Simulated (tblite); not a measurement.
# C5H11B3: the cost of one run

Programs: tblite 0.8.0 and PySCF 2.14.0, with density-fitted response routines of our own. Each step states its level of theory. These are calculated values for one molecule in the gas phase, unless marked as measured. Atoms are numbered from 0 throughout.

**1. Starting geometry**

19 atoms, charge 0, multiplicity 1; geometry from: force field or distance geometry start.

Bonds of the start (Å): B0–B1 1.67, B1–C2 1.56, C2–C3 1.34, C3–B4 1.58, B4–C5 1.57, B4–C6 1.61, C3–C7 1.50, C7–C2 1.50, B0–H8 1.18, B0–H9 1.19, B1–H10 1.19, C5–H11 1.11, C5–H12 1.09, C5–H13 1.12, C6–H14 1.11, C6–H15 1.12, C6–H16 1.10, C7–H17 1.09, C7–H18 1.11.

**2. Geometry optimisation with GFN2-xTB**

The job: settings as JSON, then the geometry in Å.

```
{"job": {"kind": "relax", "xc": "GFN2-xTB", "basis": "xTB"}, "charge": 0, "multiplicity": 1}
B      3.893800    -0.660900    -0.419600
B      2.318300    -1.189300    -0.302100
C      1.215700    -0.193000     0.176600
C     -0.053300     0.213500     0.280100
B     -1.603600     0.014100     0.062200
C     -2.235400    -1.275000    -0.577700
C     -2.475200     1.361100    -0.083300
C      0.987300     1.116000     0.881400
H      4.337500    -0.369000    -1.473700
H      4.324800    -0.087900     0.535400
H      2.042900    -2.166900    -0.913400
H     -3.218500    -1.026400    -1.025600
H     -1.607800    -1.781600    -1.310800
H     -2.463200    -2.017700     0.224900
H     -1.879600     2.047100    -0.728400
H     -2.516500     1.784400     0.958200
H     -3.465200     1.138400    -0.507900
H      1.158000     1.081400     1.953500
H      1.230200     2.021000     0.278000
```

On the command line:

```console
> OMP_NUM_THREADS=1 python probes_run.py task.json out
```

One launch serves the whole session: the jobs run in the order shown.

Q: Estimate the wall time of this first job on 1 thread of Arm Neoverse V1, shared host.

About 1.1 s.
